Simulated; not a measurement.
# CoO, 4 atoms: a single-point run on CPU cores

The task is the ground state of CoO in a cell of 4 atoms at the typed geometry. How long does it take, and what comes out?

Program: an electronic-structure code early development. Level of theory: run time, single point, PBE+U, NC. These are calculated values, not measurements.

## 1. The system as given

It takes space group Fm-3m (No. 225, cubic). The conventional cell has a = 4.260 Å, b = 4.260 Å, c = 4.260 Å, α = 90.00°, β = 90.00°, γ = 90.00°. Around Co (site symmetry m-3m) lie 6 O at 2.13 Å. Around O (site symmetry m-3m) lie 6 Co at 2.13 Å.

Structure file:

```xyz
4
Lattice="4.2600 2.1300 2.1300 2.1300 4.2600 2.1300 2.1300 2.1300 4.2600" Properties=species:S:1:pos:R:3 pbc="T T T"
Co    0.0000    0.0000    0.0000
Co    4.2600    4.2600    4.2600
O     2.1300    2.1300    2.1300
O     6.3900    6.3900    6.3900
```

## 2. The calculation

Input file input.yaml:

```yaml
crystal:
  lattice:
    - [4.26, 2.13, 2.13]
    - [2.13, 4.26, 2.13]
    - [2.13, 2.13, 4.26]
  atoms:
    - { symbol: Co, position: [0, 0, 0], spin: 0.5 }
    - { symbol: Co, position: [0.5, 0.5, 0.5], spin: -0.5 }
    - { symbol: O, position: [0.25, 0.25, 0.25] }
    - { symbol: O, position: [0.75, 0.75, 0.75] }
kpoints:
  mp_grid: { grid: [1, 1, 1], shift: [0, 0, 0] }
hamiltonian:
  xc: pbe
  pseudopotentials: { kind: nc }
  hubbard: [{ species: Co, l: d, shell: 3, u_eff: 4.0 }]
scf:
  occupations: { method: fermi_dirac }
  algorithm: direct_min
magnetization:
  spin_polarized: true
```

Run with:

```bash
$ dft run input --backend cpu --max-ram 8GiB --threads 2 --events-out ev
```

The run wrote its events to ev, one JSON record a line, each with the seconds since the start. This is an excerpt: events on set-up of hardware, phases and memory, routine notices, empty fields, the tables of k points, levels and occupations and some bookkeeping fields are left out, and numbers are rounded. The stream was stored slimmed: long arrays are kept only as their count, sum of squares and largest size, and of events that repeat many times not all were kept.

ev:

```text
{"event":"step_started","wall_s":0.351,"data":{"kind":"scf"}}
{"event":"scf_started","wall_s":0.400,"data":{"index":0,"role":"production"}}
{"event":"scf_iter","wall_s":0.529,"data":{"iter":1,"output_side_evaluated":false,"harris_foulkes_ev":-9253.860944,"e_count_term_ev":0.0,"delta":0.275936,"dr2_ev":103.025339,"dr2_mag_ev":0.441296,"dr2_mag_gated":true,"dr2_onsite_ev":2.700656,"dr2_onsite_gated":true,"dr2_pauli_tau_gated":false,"ethr_ev":0.1,"mixer_reset":false,"mag_mub":0.0,"minority_exchange_residual_ev":0.0,"beta_mag":0.3,"m_abs_mub":0.262888}}
{"event":"scf_iter","wall_s":0.604,"data":{"iter":2,"output_side_evaluated":false,"harris_foulkes_ev":-9262.294526,"e_count_term_ev":0.0,"abs_delta_harris_foulkes_plus_count_term_ev":8.433582,"delta":0.315387,"dr2_ev":118.157963,"dr2_mag_ev":2.057771,"dr2_mag_gated":true,"dr2_onsite_ev":2.610575,"dr2_onsite_gated":true,"dr2_pauli_tau_gated":false,"band_drift_ev":10.544993,"ethr_ev":0.1,"mixer_reset":false,"mag_mub":0.0,"minority_exchange_residual_ev":0.0,"beta_mag":1.0,"m_abs_mub":2.703024}}
{"event":"scf_iter","wall_s":0.674,"data":{"iter":3,"output_side_evaluated":false,"harris_foulkes_ev":-9244.521279,"e_count_term_ev":0.0,"abs_delta_harris_foulkes_plus_count_term_ev":17.773247,"delta":0.102199,"dr2_ev":6.971592,"dr2_mag_ev":1.266237,"dr2_mag_gated":true,"dr2_onsite_ev":1.079825,"dr2_onsite_gated":true,"dr2_pauli_tau_gated":false,"band_drift_ev":5.580767,"ethr_ev":0.1,"mixer_reset":false,"mag_mub":0.0,"minority_exchange_residual_ev":0.0,"beta_mag":1.0,"m_abs_mub":3.721731,"period2_ratio":0.293546}}
{"event":"scf_iter","wall_s":0.743,"data":{"iter":4,"output_side_evaluated":false,"harris_foulkes_ev":-9244.19426,"e_count_term_ev":0.0,"abs_delta_harris_foulkes_plus_count_term_ev":0.327019,"delta":0.04288,"dr2_ev":0.780188,"dr2_mag_ev":0.157526,"dr2_mag_gated":true,"dr2_onsite_ev":0.722687,"dr2_onsite_gated":true,"dr2_pauli_tau_gated":false,"band_drift_ev":1.203109,"ethr_ev":0.01516,"mixer_reset":false,"mag_mub":0.0,"minority_exchange_residual_ev":0.0,"beta_mag":1.0,"m_abs_mub":4.036819,"period2_ratio":1.327119}}
{"event":"scf_iter","wall_s":0.809,"data":{"iter":5,"output_side_evaluated":false,"harris_foulkes_ev":-9244.598825,"e_count_term_ev":0.0,"abs_delta_harris_foulkes_plus_count_term_ev":0.404565,"delta":0.02483,"dr2_ev":0.155747,"dr2_mag_ev":0.03989,"dr2_mag_gated":true,"dr2_onsite_ev":0.464939,"dr2_onsite_gated":true,"dr2_pauli_tau_gated":false,"band_drift_ev":0.38041,"ethr_ev":0.001696,"mixer_reset":true,"mag_mub":0.0,"minority_exchange_residual_ev":0.0,"beta_mag":0.3,"m_abs_mub":4.134961}}
{"event":"scf_iter","wall_s":1.298,"data":{"iter":6,"output_side_evaluated":false,"harris_foulkes_ev":-9244.863702,"e_count_term_ev":0.0,"abs_delta_harris_foulkes_plus_count_term_ev":0.264877,"delta":0.022,"dr2_ev":0.07944,"dr2_mag_ev":0.0521,"dr2_mag_gated":true,"dr2_onsite_ev":0.286877,"dr2_onsite_gated":true,"dr2_pauli_tau_gated":false,"band_drift_ev":0.17926,"ethr_ev":0.0003386,"mixer_reset":true,"mag_mub":0.0,"minority_exchange_residual_ev":0.0,"m_abs_mub":4.168318}}
{"event":"scf_iter","wall_s":1.707,"data":{"iter":7,"output_side_evaluated":false,"harris_foulkes_ev":-9245.440911,"e_count_term_ev":0.0,"abs_delta_harris_foulkes_plus_count_term_ev":0.577209,"delta":0.005731,"dr2_ev":0.008758,"dr2_mag_ev":0.002683,"dr2_mag_gated":true,"dr2_onsite_ev":0.0009314,"dr2_onsite_gated":true,"dr2_pauli_tau_gated":false,"band_drift_ev":0.392722,"ethr_ev":0.0001727,"mixer_reset":false,"mag_mub":0.0,"minority_exchange_residual_ev":0.0,"m_abs_mub":4.181818}}
{"event":"scf_iter","wall_s":2.129,"data":{"iter":8,"output_side_evaluated":false,"harris_foulkes_ev":-9245.441254,"e_count_term_ev":0.0,"abs_delta_harris_foulkes_plus_count_term_ev":0.0003433,"delta":0.0006608,"dr2_ev":0.0002579,"dr2_mag_ev":3.047e-05,"dr2_mag_gated":true,"dr2_onsite_ev":4.053e-06,"dr2_onsite_gated":true,"dr2_pauli_tau_gated":false,"band_drift_ev":0.08578,"ethr_ev":5.134e-07,"mixer_reset":false,"mag_mub":0.0,"minority_exchange_residual_ev":0.0,"m_abs_mub":4.24376}}
{"event":"scf_iter","wall_s":2.559,"data":{"iter":9,"output_side_evaluated":false,"harris_foulkes_ev":-9245.44119,"e_count_term_ev":0.0,"abs_delta_harris_foulkes_plus_count_term_ev":6.418e-05,"delta":0.0001171,"dr2_ev":3.498e-06,"dr2_mag_ev":2.193e-06,"dr2_mag_gated":true,"dr2_onsite_ev":4.271e-07,"dr2_onsite_gated":true,"dr2_pauli_tau_gated":false,"band_drift_ev":0.02175,"ethr_ev":5.134e-07,"mixer_reset":false,"mag_mub":0.0,"minority_exchange_residual_ev":0.0,"m_abs_mub":4.246319}}
{"event":"scf_iter","wall_s":2.902,"data":{"iter":10,"output_side_evaluated":false,"harris_foulkes_ev":-9245.441191,"e_count_term_ev":0.0,"abs_delta_harris_foulkes_plus_count_term_ev":1.382e-06,"delta":2.218e-05,"dr2_ev":2.611e-07,"dr2_mag_ev":4.006e-08,"dr2_mag_gated":true,"dr2_onsite_ev":4.42e-10,"dr2_onsite_gated":true,"dr2_pauli_tau_gated":false,"band_drift_ev":0.003787,"ethr_ev":7.604e-09,"mixer_reset":false,"mag_mub":0.0,"minority_exchange_residual_ev":0.0,"m_abs_mub":4.247329}}
{"event":"scf_iter","wall_s":3.409,"data":{"iter":11,"free_energy_ev":-9245.441191,"output_side_evaluated":true,"harris_foulkes_ev":-9245.441191,"e_count_term_ev":0.0,"abs_delta_harris_foulkes_plus_count_term_ev":4.588e-08,"delta":6.014e-06,"dr2_ev":2.05e-08,"dr2_mag_ev":2.184e-09,"dr2_mag_gated":true,"dr2_onsite_ev":3.603e-10,"dr2_onsite_gated":true,"dr2_pauli_tau_gated":false,"band_drift_ev":0.00082,"ethr_ev":5.675e-10,"mixer_reset":false,"mag_mub":0.0,"minority_exchange_residual_ev":0.0,"m_abs_mub":4.247452}}
{"event":"scf_iter","wall_s":3.533,"data":{"iter":12,"free_energy_ev":-9245.441191,"output_side_evaluated":true,"harris_foulkes_ev":-9245.441191,"e_count_term_ev":0.0,"abs_delta_harris_foulkes_plus_count_term_ev":4.093e-10,"delta":6.161e-06,"dr2_ev":2.129e-08,"dr2_mag_ev":2.216e-09,"dr2_mag_gated":true,"dr2_onsite_ev":3.625e-10,"dr2_onsite_gated":true,"dr2_pauli_tau_gated":false,"band_drift_ev":2.383e-11,"ethr_ev":4.457e-11,"mixer_reset":false,"mag_mub":0.0,"minority_exchange_residual_ev":0.0,"m_abs_mub":4.247452}}
{"event":"scf_done","wall_s":3.533,"data":{"n_iterations":12,"n_hpsi":2317,"n_hpsi_bands":127,"free_energy_ev":-9245.441191,"lagrangian_ev":-9245.441191,"components":{"e_band":-590.833211,"e_kinetic":4384.539286,"e_local":-7355.892732,"e_nonlocal":-1220.028942,"e_hartree":2517.383777,"e_xc":-1786.192956,"e_vxc":-1410.14547,"e_exx":0.0,"e_hubbard":3.231097,"e_vhub":-24.085382,"e_paw":0.0,"e_vpaw":0.0,"e_vtau":0.0,"e_constraint_dc":0.0,"e_ewald":-5788.203463,"e_disp":0.0,"e_smearing":-0.277259,"e_veff_alias":-3.638e-12,"e_penalty":0.0},"n_electrons":46.0,"spin_occupation_sums":[23.0,23.0],"spin_contamination":1.627506,"fermi_energy_ev":14.001958,"magnetization_mub":0.0,"absolute_magnetization_mub":4.247452,"site_moments_mub":[1.944172,-1.944172,0.0,0.0],"missing_band_search":"by_band_table","post_processed":false,"stopped_at_budget":false,"ns_held":false,"mixing_algorithm":"MSR1","hubbard":{"n_bare":[[4.787633,4.698425],[4.698425,4.787633]]},"dielectric_reading":{"verdict":"not_negative","lowest":0.4044,"residual":0.003805}}}
{"event":"finished","wall_s":3.534,"data":{"n_iterations":12,"converged":true,"free_energy_ev":-9245.441191,"memory":{"peak_rss_gib":0.51001}}}
{"event":"step_finished","wall_s":3.543,"data":{"kind":"scf"}}
```

It took 3.6 s on 2 threads of Arm Neoverse V2 (Grace), shared host; peak memory 0.9 GiB. 

## 3. Read from the stream

Residual in the first SCF:

(pass, log10 dr2): (1, 2.0), (2, 2.1), (3, 0.8), (4, -0.1), (5, -0.8), (6, -1.1), (7, -2.1), (8, -3.6), (9, -5.5), (10, -6.6), (11, -7.7), (12, -7.7)

Time by stage:

```csv
stage,seconds,share (%)
start-up,0.4,11
first SCF,3.1,88
all after it,0.01,0
```

## 4. Results

| quantity | value |
| --- | --- |
| time per pass of the first SCF | 0.26 s |
| free energy | -9245.4412 eV (-2311.3603 eV/atom) |
| electrons solved for | 46 |
| SCF passes in all | 12 |
| total and absolute magnetisation | 0.00, 4.25 μB |
| site moments | Co -1.94 to +1.94, O +0.00 μB |
| wall time | 3.6 s (2 threads of Arm Neoverse V2 (Grace), shared host) |

In words: Of the time up to the last event, 88 % went to the first SCF. The moments cancel; this is the state that this run reached, and no search of other orders stands behind it. With sampling this coarse (it equals a supercell 3 Å thick at its thinnest) the numbers aren't converged for the crystal.
